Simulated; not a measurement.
# O started at a bond centre in spinel ZnAl2O4, 57 atoms, charge 0, part 2 of 2

unnamed code, PAW.

## (3) Single point with HSE06

Input file in.yaml:

```yaml
crystal:
  lattice:
    - [8.090807, 0.000000, 0.000000]
    - [0.000000, 8.090807, 0.000000]
    - [0.000000, 0.000000, 8.090807]
  atoms:
    - { symbol: Zn, position: [0.865180, 0.375046, 0.379494] }
    - { symbol: Zn, position: [0.374512, 0.865361, 0.379400] }
    - { symbol: Zn, position: [0.373501, 0.374042, 0.882028] }
    - { symbol: Zn, position: [0.120632, 0.121171, 0.122097] }
    - { symbol: Zn, position: [0.878605, 0.879198, 0.877247] }
    - { symbol: Zn, position: [0.654110, 0.654717, 0.107144] }
    - { symbol: Zn, position: [0.622157, 0.128049, 0.626314] }
    - { symbol: Zn, position: [0.127521, 0.622781, 0.626344] }
    - { symbol: Al, position: [0.498844, 0.995758, 0.000444] }
    - { symbol: Al, position: [0.746303, 0.246651, 0.001137] }
    - { symbol: Al, position: [0.752421, 0.002447, 0.255480] }
    - { symbol: Al, position: [0.995149, 0.499510, 0.000364] }
    - { symbol: Al, position: [0.246164, 0.746823, 0.001084] }
    - { symbol: Al, position: [0.002377, 0.002868, 0.502939] }
    - { symbol: Al, position: [0.503926, 0.504894, 0.515046] }
    - { symbol: Al, position: [0.249497, 0.249932, 0.501101] }
    - { symbol: Al, position: [0.233632, 0.491875, 0.247226] }
    - { symbol: Al, position: [0.491653, 0.234075, 0.247442] }
    - { symbol: Al, position: [0.753397, 0.753941, 0.509084] }
    - { symbol: Al, position: [0.250734, 0.000134, 0.751586] }
    - { symbol: Al, position: [0.752105, 0.500887, 0.755214] }
    - { symbol: Al, position: [0.001983, 0.752947, 0.255436] }
    - { symbol: Al, position: [0.999685, 0.251251, 0.751600] }
    - { symbol: Al, position: [0.500381, 0.752856, 0.755304] }
    - { symbol: O, position: [0.512838, 0.005837, 0.238996] }
    - { symbol: O, position: [0.729799, 0.235516, 0.237139] }
    - { symbol: O, position: [0.511283, 0.223096, 0.008945] }
    - { symbol: O, position: [0.736636, 0.010690, 0.018726] }
    - { symbol: O, position: [0.005429, 0.513226, 0.239027] }
    - { symbol: O, position: [0.234802, 0.730189, 0.237036] }
    - { symbol: O, position: [0.010035, 0.737149, 0.018733] }
    - { symbol: O, position: [0.222404, 0.511883, 0.008636] }
    - { symbol: O, position: [0.015575, 0.016148, 0.738552] }
    - { symbol: O, position: [0.236955, 0.237521, 0.736623] }
    - { symbol: O, position: [0.013297, 0.239072, 0.516584] }
    - { symbol: O, position: [0.238542, 0.013770, 0.516614] }
    - { symbol: O, position: [0.253439, 0.253815, 0.268138] }
    - { symbol: O, position: [0.452988, 0.453363, 0.194037] }
    - { symbol: O, position: [0.487503, 0.270462, 0.480424] }
    - { symbol: O, position: [0.269524, 0.487850, 0.480433] }
    - { symbol: O, position: [0.513604, 0.514284, 0.744518] }
    - { symbol: O, position: [0.737469, 0.737759, 0.746027] }
    - { symbol: O, position: [0.517842, 0.744215, 0.528760] }
    - { symbol: O, position: [0.743266, 0.518114, 0.528391] }
    - { symbol: O, position: [0.772828, 0.773226, 0.272547] }
    - { symbol: O, position: [0.988557, 0.989072, 0.269046] }
    - { symbol: O, position: [0.989554, 0.766389, 0.491997] }
    - { symbol: O, position: [0.765905, 0.990118, 0.492020] }
    - { symbol: O, position: [0.762578, 0.263815, 0.766368] }
    - { symbol: O, position: [0.986481, 0.486099, 0.765629] }
    - { symbol: O, position: [0.982156, 0.262398, 0.987398] }
    - { symbol: O, position: [0.762974, 0.484161, 0.987314] }
    - { symbol: O, position: [0.263311, 0.763164, 0.766314] }
    - { symbol: O, position: [0.485565, 0.987268, 0.765743] }
    - { symbol: O, position: [0.483617, 0.763528, 0.987206] }
    - { symbol: O, position: [0.261844, 0.982658, 0.987437] }
    - { symbol: O, position: [0.550322, 0.554643, 0.299744] }
  symmetry: { detect: false }
kpoints:
  mp_grid: { grid: [1, 1, 1], shift: [0.25, 0.25, 0.25] }
hamiltonian:
  xc: hse06
scf:
  occupations: { method: fermi_dirac, width: 0.01 }
output:
  forces: true
  eigenvalues: true
  populations: true
  eigenstates: { kpoints: [[0.25, 0.25, 0.25]], e_range: [-6.0, 6.0], localisation: true }
  write_density: true
  write_potential: true
  elf: true
  volumetric_format: npy
```

The run is started by

```sh
$ dft run in.yaml --threads 8 --pin off --max-ram 13300MiB --runs-dir r --events-out ev --progress --plain
```

Log:

```text
Pseudopotentials: kind: paw
Functional definition: HSE06
  parameter a = 0.25
  parameter omega = 0.11/bohr
  exchange = pbe_x - a*pbe_x_sr(omega) + a*exact_x_sr(omega)
  correlation = pbe_c
Crystal: 57 atoms, lattice volume = 529.634 Å³
Basis set: ecut = 420 eV, 10395 PW (Γ), exchange–correlation on 120×120×120 points (8 copies of the dense FFT grid, shifted against one another)
Bands: 228, of which v1, the nominal top of the filled ones, is band 171 counted from 1 (170 counted from 0)
Symmetry: 1 space group operations
k-points: 1
Non-local potential: Zn, projectors of the file, l = 0: 2, l = 1: 2, l = 2: 3, l = 3: 1
Non-local potential: Al, projectors of the file, l = 0: 2, l = 1: 2, l = 2: 1
Non-local potential: O, projectors of the file, l = 0: 2, l = 1: 2, l = 2: 1
PAW form: soft (Blöchl's): semilocal exchange-correlation on the pseudo side does not see the compensation charge
PAW frozen core: Zn, regenerated for the run's functional, and the local potential with it (the file was generated under x = pbe(κ = 0.804, μ = 0.2195149727645171), c = pbe(β = 0.06672455060314922))
PAW frozen core: Al, regenerated for the run's functional, and the local potential with it (the file was generated under x = pbe(κ = 0.804, μ = 0.2195149727645171), c = pbe(β = 0.06672455060314922))
PAW frozen core: O, regenerated for the run's functional, and the local potential with it (the file was generated under x = pbe(κ = 0.804, μ = 0.2195149727645171), c = pbe(β = 0.06672455060314922))
PAW one-centre angular grid: Zn, 590 points (default); XC on 64 Gauss nodes
PAW one-centre angular grid: Al, 110 points (default); XC on 64 Gauss nodes
PAW one-centre angular grid: O, 110 points (default); XC on 96 Gauss nodes
Initial density: superposition of atomic densities (neutral atoms: chi_scale 0, normalization atom), corrected by the library's trained network
Initial wavefunctions: pseudopotential atomic-orbital guess
Functional: x = pbe(κ = 0.804, μ = 0.2195149727645171), c = pbe(β = 0.06672455060314922), warm-up for x = pbe(κ = 0.804, μ = 0.2195149727645171) + 0.25 (exact − pbe) at short range (hse, ω = 0.20786987370883472 Å⁻¹), c = pbe(β = 0.06672455060314922); HSE06 as pw.x's `hse` composes it (authors' and Libxc's form: `xc: wpbeh`)
SCF iter   1: F=—  HF=-53938.360866 eV  |F-HF|=—  |Δ(HF+E_count)|=         —  Δρ=2.70e-3  dr2=3.04e-2  ethr=1.77e-3  ⟨swp⟩=12.0  Hψ=1268  notcnv=0
preconditioner: auto → none  [insulator: Δε(μ)=4.449 eV  Ē_g=15.948 eV  σ=0.010 eV  W_gap=1.00  n_scr=146 (ndim 8)  ℏωp=29.8 eV  f_vac=0.000  D(μ)=0.00/eV (n_scr^D=0)]
SCF iter   2: F=—  HF=-53938.364390 eV  |F-HF|=—  |Δ(HF+E_count)|=   3.52e-3  Δρ=1.18e-3  dr2=3.99e-3  ethr=8.89e-6  ⟨swp⟩=8.0  Hψ=767  notcnv=0
SCF iter   3: F=-53938.364994 eV  HF=-53938.365032 eV  |F-HF|=3.87e-5  |Δ(HF+E_count)|=   6.43e-4  Δρ=5.20e-4  dr2=6.95e-4  ethr=1.17e-6  ⟨swp⟩=5.0  Hψ=607  notcnv=0
SCF 1 stopped early in 3 iterations: F = -53938.364994 eV  dr2 = 6.95e-4
Initial density: handed on by an earlier stage of this run
Initial wavefunctions: those handed on with the density
Functional: x = pbe(κ = 0.804, μ = 0.2195149727645171) + 0.25 (exact − pbe) at short range (hse, ω = 0.20786987370883472 Å⁻¹), c = pbe(β = 0.06672455060314922); HSE06 as pw.x's `hse` composes it (authors' and Libxc's form: `xc: wpbeh`)
Exchange kernel: α = 0.2500, screened, ω = 0.2079 Å⁻¹, Wigner–Seitz truncation, v(0) = 785.7326 eV·Å³, q-mesh 1×1×1, nearest image of the exchange supercell L = 8.09 Å, pair-density grid 40×40×40, without the augmentation charges, whose exchange is taken in its separable form (sized by the pseudopotential files, 54×54×54 at the most)
Frozen-core exchange: fock
SCF iter   1: F=—  HF=-53943.459634 eV  |F-HF|=—  |Δ(HF+E_count)|=         —  Δρ=1.68e-2  dr2=7.79e-1  ethr=2.03e-6  ⟨swp⟩=11.0  Hψ=1218  notcnv=0
preconditioner: auto → none  [insulator: Δε(μ)=6.436 eV  Ē_g=18.728 eV  σ=0.010 eV  W_gap=1.00  n_scr=146 (ndim 8)  ℏωp=29.8 eV  f_vac=0.000  D(μ)=0.00/eV (n_scr^D=0)]
SCF iter   2: F=—  HF=-53943.210668 eV  |F-HF|=—  |Δ(HF+E_count)|=   2.49e-1  Δρ=4.04e-3  dr2=6.15e-2  ethr=2.03e-6  ⟨swp⟩=5.0  Hψ=897  notcnv=0
SCF iter   3: F=—  HF=-53943.322518 eV  |F-HF|=—  |Δ(HF+E_count)|=   1.12e-1  Δρ=4.19e-3  dr2=4.26e-2  ethr=2.03e-6  ⟨swp⟩=5.0  Hψ=887  notcnv=0
SCF iter   4: F=—  HF=-53943.313128 eV  |F-HF|=—  |Δ(HF+E_count)|=   9.39e-3  Δρ=1.54e-3  dr2=7.39e-3  ethr=2.03e-6  ⟨swp⟩=4.0  Hψ=551  notcnv=0
iter 5 solved again at ethr=4.53e-8 eV; its pass at ethr=1.46e-6 eV (dr2=1.55e-4 eV) is discarded
SCF iter   5: F=—  HF=-53943.312162 eV  |F-HF|=—  |Δ(HF+E_count)|=   9.66e-4  Δρ=1.90e-4  dr2=6.15e-4  ethr=4.53e-8  ⟨swp⟩=4.0  Hψ=1057  notcnv=0
SCF iter   6: F=—  HF=-53943.318119 eV  |F-HF|=—  |Δ(HF+E_count)|=   5.96e-3  Δρ=5.29e-4  dr2=7.67e-4  ethr=4.53e-8  ⟨swp⟩=5.0  Hψ=830  notcnv=0
SCF iter   7: F=-53943.317677 eV  HF=-53943.317684 eV  |F-HF|=7.21e-6  |Δ(HF+E_count)|=   4.34e-4  Δρ=4.98e-5  dr2=1.10e-5  ethr=4.53e-8  ⟨swp⟩=4.0  Hψ=662  notcnv=0
SCF 2 stopped early in 7 iterations: F = -53943.317677 eV  dr2 = 1.10e-5
  Residual-converged pass: ⟨swp⟩=4.0  Hψ=571  notcnv=0  max |occ|·‖R‖ = 5.2e-6 eV (tolerance 6.7e-6 eV)  dr2=1.10e-5  dr2_onsite=1.61e-6  max |Δocc| = 0.0e0
hybrid outer 1: dexx = +1.572e-1 eV, tail = 3.41e-4 eV
SCF iter   1: F=—  HF=-53943.312759 eV  |F-HF|=—  |Δ(HF+E_count)|=         —  Δρ=5.10e-5  dr2=1.59e-5  ethr=4.98e-7  ⟨swp⟩=7.0  Hψ=574  notcnv=0
preconditioner: auto → none  [insulator: Δε(μ)=6.486 eV  Ē_g=18.616 eV  σ=0.010 eV  W_gap=1.00  n_scr=146 (ndim 8)  ℏωp=29.8 eV  f_vac=0.000  D(μ)=0.00/eV (n_scr^D=0)]
SCF iter   2: F=—  HF=-53943.312763 eV  |F-HF|=—  |Δ(HF+E_count)|=   4.22e-6  Δρ=2.41e-5  dr2=2.38e-6  ethr=4.02e-9  ⟨swp⟩=4.0  Hψ=650  notcnv=0
SCF iter   3: F=—  HF=-53943.312768 eV  |F-HF|=—  |Δ(HF+E_count)|=   4.95e-6  Δρ=1.25e-5  dr2=4.03e-7  ethr=5.37e-10  ⟨swp⟩=6.0  Hψ=619  notcnv=0
SCF iter   4: F=—  HF=-53943.312768 eV  |F-HF|=—  |Δ(HF+E_count)|=   9.71e-9  Δρ=5.00e-6  dr2=8.04e-8  ethr=1.08e-10  ⟨swp⟩=3.0  Hψ=452  notcnv=0
SCF iter   5: F=—  HF=-53943.312768 eV  |F-HF|=—  |Δ(HF+E_count)|=   2.04e-7  Δρ=4.34e-6  dr2=8.37e-8  ethr=1.31e-11  ⟨swp⟩=8.0  Hψ=692  notcnv=0
SCF iter   6: F=-53943.312768 eV  HF=-53943.312768 eV  |F-HF|=5.36e-9  |Δ(HF+E_count)|=   1.88e-8  Δρ=1.09e-6  dr2=5.69e-9  ethr=1.31e-11  ⟨swp⟩=4.0  Hψ=474  notcnv=0
SCF 3 converged in 6 iterations: F = -53943.312768 eV  dr2 = 5.69e-9
  Residual-converged pass: ⟨swp⟩=3.0  Hψ=407  notcnv=0  max |occ|·‖R‖ = 2.3e-6 eV (tolerance 2.4e-6 eV)  dr2=5.77e-9  dr2_onsite=1.38e-9  max |Δocc| = 0.0e0
hybrid outer 2: dexx = +5.512e-6 eV, tail = 6.52e-8 eV, Δε = 1.65e-3 eV (about 2.89e-5 eV left of the loop's levels), ΔF = 8.33e-3 eV/Å (tail 1.08e-3)
SCF iter   1: F=—  HF=-53943.312767 eV  |F-HF|=—  |Δ(HF+E_count)|=         —  Δρ=1.59e-6  dr2=7.76e-9  ethr=9.53e-11  ⟨swp⟩=12.0  Hψ=680  notcnv=0
SCF iter   2: F=-53943.312767 eV  HF=-53943.312767 eV  |F-HF|=8.37e-10  |Δ(HF+E_count)|=   2.07e-9  Δρ=6.19e-7  dr2=1.48e-9  ethr=2.54e-12 (applied; sched 2.22e-12)  ⟨swp⟩=4.0  Hψ=542  notcnv=0
SCF 4 converged in 2 iterations: F = -53943.312767 eV  dr2 = 1.48e-9
  Residual-converged pass: ⟨swp⟩=2.0  Hψ=399  notcnv=0  max |occ|·‖R‖ = 7.7e-7 eV (tolerance 2.8e-6 eV)  dr2=1.51e-9  dr2_onsite=9.14e-11  max |Δocc| = 0.0e0
[... from here the SCF cycle lines were not kept, up to the last twenty ...]
hybrid outer 3: dexx = +1.608e-9 eV, tail = 3.15e-9 eV, Δε = 4.78e-5 eV (about 1.32e-5 eV left of the loop's levels), ΔF = 1.18e-4 eV/Å (tail 1.70e-4)
NSCF: frozen V_eff on 1 k-points
hybrid SCF converged: 3 outer / 15 inner (+3 warm-up), last move |dexx| = 1.61e-9 eV, tail = 3.15e-9 eV
Stability not checked: this state was not tested for a lower state beside it, because the functional holds exact exchange (a hybrid, or Hartree-Fock), whose exchange loop this test does not read (fock_operator; see scf.lower_state_search)
Free energy (F): -53943.312767 eV
Harris-Foulkes:  -53943.312767 eV  (|F-HF|=8.37e-10)
Internal energy: -53943.312767 eV  (E = F + TS)
E sigma→0 (E₀):  -53943.312767 eV
Fermi energy:    10.027048 eV
--- Per-component energies (eV) ---
  E_band       = -46.331006
  E_kinetic    = 7406.196026
  E_local      = -25010.446601  (includes V_loc(G=0)·N_el)
  E_nonlocal   = 6683.817241
  E_hartree    = 10093.144743
  E_xc         = -3376.923523
  E_vxc        = -3231.747980  (∫ρ·V_xc dr)
  E_exx        = -1057.288991  (= α·E_x^exact, valence–valence)
  E_paw        = -27183.885434  (= ΣΔE_a)
  E_vpaw       = -3965.940680  (= ΣTr[D̂ρ^β])
  E_aug_tail   = 0.079206  (compensation charges beyond the density's cutoff)
  E_ewald      = -21501.533425
  E_core_change = 3.527989  (= ΣΔE_core)
  E_smearing   = -0.000000  (= −TS)
  E_closure    = 0.000002  (closes the sum)
  Σ components = -53943.312767   (vs F -53943.312767, Δ=-7.28e-12)
--- Forces (eV/Å), atoms counted from 1 ---
  atom   1  Zn     0.00453194     0.01372629    -0.00510499
  atom   2  Zn     0.01478242     0.00419723    -0.01157080
  atom   3  Zn     0.01373397     0.01415918     0.01863926
  atom   4  Zn    -0.00128079     0.00145945    -0.00178120
  atom   5  Zn     0.02533070     0.02065565    -0.03527072
  atom   6  Zn    -0.04486889    -0.06000923     0.02380224
  atom   7  Zn     0.00133391    -0.00309004     0.00512177
  atom   8  Zn    -0.01656137    -0.01311700     0.00609356
  atom   9  Al    -0.02500042     0.04153252    -0.02625541
  atom  10  Al    -0.00033731     0.01841114    -0.01040705
  atom  11  Al     0.01222990    -0.01744700     0.00856108
  atom  12  Al     0.03461619    -0.03564050    -0.02781639
  atom  13  Al     0.00080087    -0.00703513    -0.00275087
  atom  14  Al    -0.00700473    -0.00165146     0.00647386
  atom  15  Al     0.05748580     0.04534137     0.00404974
  atom  16  Al    -0.02582510    -0.01033870    -0.01523410
  atom  17  Al    -0.00116339     0.03286718    -0.06010184
  atom  18  Al     0.02204905     0.01299285    -0.05891016
  atom  19  Al     0.00510032    -0.01060924     0.00242292
  atom  20  Al    -0.00027883    -0.00450797     0.00872827
  atom  21  Al     0.01719834    -0.01996235    -0.02682661
  atom  22  Al    -0.01848284    -0.00146089     0.01175530
  atom  23  Al    -0.02123727     0.01204242     0.00684114
  atom  24  Al    -0.00455429     0.00394458    -0.02082661
  atom  25  O      0.09765683     0.18152666    -0.09868314
  atom  26  O     -0.10456871    -0.17178031    -0.10982609
  atom  27  O      0.12362402    -0.19867793     0.11919184
  atom  28  O     -0.11014635     0.08928502     0.12230745
  atom  29  O      0.17701173     0.10339419    -0.11685675
  atom  30  O     -0.16397319    -0.09256357    -0.11012689
  atom  31  O      0.09491570    -0.10202233     0.11528167
  atom  32  O     -0.18674319     0.12348813     0.12836402
  atom  33  O      0.13432011     0.12675598    -0.14093109
  atom  34  O     -0.10256436    -0.11352847    -0.14615176
  atom  35  O      0.13149401    -0.13892151     0.12679428
  atom  36  O     -0.12269936     0.12693455     0.11945015
  atom  37  O      0.12912328     0.12255734     0.14247612
  atom  38  O      0.35933559     0.37747377     0.59092447
  atom  39  O     -0.11226202     0.11238648    -0.12404937
  atom  40  O      0.12346853    -0.10717528    -0.11629719
  atom  41  O      0.10734649     0.10727042    -0.19355901
  atom  42  O     -0.10891214    -0.09200030    -0.08876441
  atom  43  O      0.09616615    -0.11019607     0.17857917
  atom  44  O     -0.12615873     0.11198668     0.17329077
  atom  45  O      0.13013001     0.13672867     0.06999582
  atom  46  O     -0.12446724    -0.12222157     0.13464950
  atom  47  O     -0.10782062     0.13309359    -0.11507686
  atom  48  O      0.12749170    -0.10920825    -0.11908570
  atom  49  O      0.11186413     0.10117503     0.11059374
  atom  50  O     -0.12966374    -0.12541695     0.13773211
  atom  51  O     -0.12079007     0.11447768    -0.12338682
  atom  52  O      0.15593189    -0.09668580    -0.14438917
  atom  53  O      0.10139202     0.11889478     0.11142979
  atom  54  O     -0.12846339    -0.14247081     0.14057489
  atom  55  O     -0.09803833     0.17090693    -0.14799568
  atom  56  O      0.11563417    -0.12114581    -0.12723271
  atom  57  O     -0.51247736    -0.55104257    -0.29918932
  max |Σ_I F_I| component: 3.34e-4 eV/Å
--- Band table (eV) ---
  k-point 0: bands = [... 159 lower levels ..., "5.7127", "5.7408", "5.7526", "5.7746", "5.8339", "5.9325", "5.9365", "6.0157", "6.1635", "6.2536", "6.7159", "6.7841", "13.2700", "14.6577", "14.7019", "14.7565", "15.0358", "15.3681", "15.5583", "15.6311", "15.7944", "16.4886", "16.6486", "16.6536", ... 45 higher levels ...]
--- Löwdin populations: 57 sites ---
  site symbol       q [e]
     0     Zn     10.4414
     1     Zn     10.4413
     2     Zn     10.4392
     3     Zn     10.4407
     4     Zn     10.4463
     5     Zn     10.4190
     6     Zn     10.4440
     7     Zn     10.4440
     8     Al      1.7442
     9     Al      1.7300
    10     Al      1.7427
    11     Al      1.7443
    12     Al      1.7299
    13     Al      1.7402
    14     Al      1.7389
    15     Al      1.7374
    16     Al      1.7224
    17     Al      1.7234
    18     Al      1.7289
    19     Al      1.7395
    20     Al      1.7394
    21     Al      1.7427
    22     Al      1.7395
    23     Al      1.7393
    24      O      6.9341
    25      O      6.9304
    26      O      6.9346
    27      O      6.9396
    28      O      6.9342
    29      O      6.9302
    30      O      6.9397
    31      O      6.9348
    32      O      6.9350
    33      O      6.9346
    34      O      6.9325
    35      O      6.9322
    36      O      6.9399
    37      O      6.4694
    38      O      6.9200
    39      O      6.9202
    40      O      6.9343
    41      O      6.9410
    42      O      6.9350
    43      O      6.9351
    44      O      6.9347
    45      O      6.9398
    46      O      6.9355
    47      O      6.9355
    48      O      6.9367
    49      O      6.9359
    50      O      6.9354
    51      O      6.9315
    52      O      6.9367
    53      O      6.9360
    54      O      6.9316
    55      O      6.9354
    56      O      6.5402
  spilling = 0.007980 (of n_electrons = 342.000000)
```

Run time: 39 s. Hardware: 8 threads of AMD EPYC 9R45, shared host; peak memory 2.6 GiB.

Top filled level 6.784 eV, lowest empty level 13.270 eV: 6.49 eV apart at the single k point (¼, ¼, ¼).

Frontier states and how far they spread:

```csv
level (eV),spin,filling,atoms sharing it,main element,its share,largest atom
-0.53,both,2.00,36.5,O,0.84,–
-0.07,both,2.00,6.4,O,0.87,O38 (0.27)
0.00,both,2.00,4.0,O,0.93,O57 (0.45)
6.49,both,0.00,46.7,O,0.59,–
```

On these atoms HSE06 leaves forces up to 0.81 eV/Å (on O57), as they were relaxed at another level of theory (and may have been on other k points).

Density in a lattice plane of the grid's cell (edges 8.09 and 8.09 Å, at 0.555 of the third edge), which holds O.

Values in e/Å³, 12 rows by 12 columns:
```
0.18 0.16 0.45 0.63 0.15 0.06 0.07 0.06 0.22 0.81 0.40 0.17
0.89 0.23 0.06 0.06 0.06 0.22 0.75 0.38 0.14 0.17 0.16 0.44
2.19 0.48 0.14 0.05 0.06 0.62 5.04 1.66 0.22 0.09 0.17 0.85
0.44 1.05 1.13 0.14 0.06 0.29 1.26 0.55 0.21 0.30 0.16 0.21
0.12 0.99 1.09 0.43 0.22 0.14 0.18 0.20 0.78 2.68 0.49 0.07
0.05 0.12 0.41 2.15 0.98 0.19 0.08 0.19 1.19 4.59 0.68 0.07
0.06 0.06 0.21 0.98 0.51 0.17 0.46 0.43 0.22 0.40 0.17 0.07
0.64 0.29 0.14 0.19 0.13 0.22 3.34 4.28 0.29 0.05 0.06 0.23
5.01 1.29 0.19 0.12 0.16 0.39 2.07 3.34 0.31 0.05 0.06 0.79
1.46 0.51 0.19 0.20 0.17 0.47 0.45 0.32 0.36 0.12 0.06 0.37
0.22 0.21 0.75 1.20 0.20 0.11 0.12 0.26 0.67 0.51 0.23 0.15
0.09 0.30 2.34 4.14 0.36 0.05 0.04 0.09 0.46 2.13 0.81 0.17
```
Columns run along the first of these edges and rows up along the second, over one cell in 12 and 12 even steps from the bottom left corner. Atoms in the plane (fractional): O at (0.55, 0.30).

ELF in the same plane.

Ten even steps from ' ' (0.02) to '@' (0.87):
```
    ::**@@@@@@%%==            ..++%%%%%%##==..  
--::  ..++****==..      ....    ::**####==....--
%%**::              ::++##**==..  ..--::....++##
@@%%++..          ..**@@@@@@%%++..      ..++%%@@
@@%%==..          --##@@##%%@@##..      ..**%%@@
%%==........      ::##@@%%%%%%==..        --##%%
::..    ....        --##%%##==....==**++..  ::--
  ....    ..::--::  ..::--::..::**%%@@%%**..    
  ........==##%%##==..      ..**%%%%##@@%%--    
      ..==%%@@@@@@##::      ..**@@%%%%@@%%--    
      ..++%%@@@@%%**..  ........++%%@@%%**..    
..      --**%%%%**::..==@@@@**::  ::==--..      
**++--..  ::==--..  ..##@@@@%%%%--          ::++
@@@@##==            ..**##==##@@##..      ::##@@
##%%%%**        ..::::==****@@@@++..      ==%%@@
%%%%##==        ..++++==--==++--..        --##@@
%%##==....::::..  --****--    ........      ==##
--::..::++%%%%++..  ::--..    ......::--::  ..::
    ::**%%%%@@%%==            ....==##%%##--    
    --%%@@##%%@@**..          ..==%%@@%%%%**..  
```
Columns run along the first of these edges and rows up along the second, over one cell in 24 and 20 even steps from the bottom left corner. Atoms in the plane (fractional): O at (0.55, 0.30).

Both are smooth fields of the valence electrons: close to the nuclei they are not physical.

Outside the cores ELF peaks at 0.92 beside O, off the lines to its neighbours, 0.7 Å from O; 0.92 on the O–Al line, 0.6 Å from O; 0.86 in the shell around O, 0.6 Å from O.

## (4) Summary of results

This closing draws on all 2 parts.

| level | time | top filled to lowest empty (eV) |
| --- | --- | --- |
| PBEsol, relaxation | 19 s (8 CPU threads) | 4.36 |
| HSE06 | 39 s (8 CPU threads) | 6.49 |

| quantity | value |
| --- | --- |
| relaxation | 11 recorded steps, 9.24 eV gained |
| largest shift | 0.93 Å (O57) |

**Reading.** Relaxation gains 9.24 eV, with shifts up to 0.93 Å (O57). At the same k points, PBEsol gives a spacing 2.13 eV smaller than the 6.49 eV of HSE06. In a defect cell this spacing can involve defect levels, so it need not be the gap.
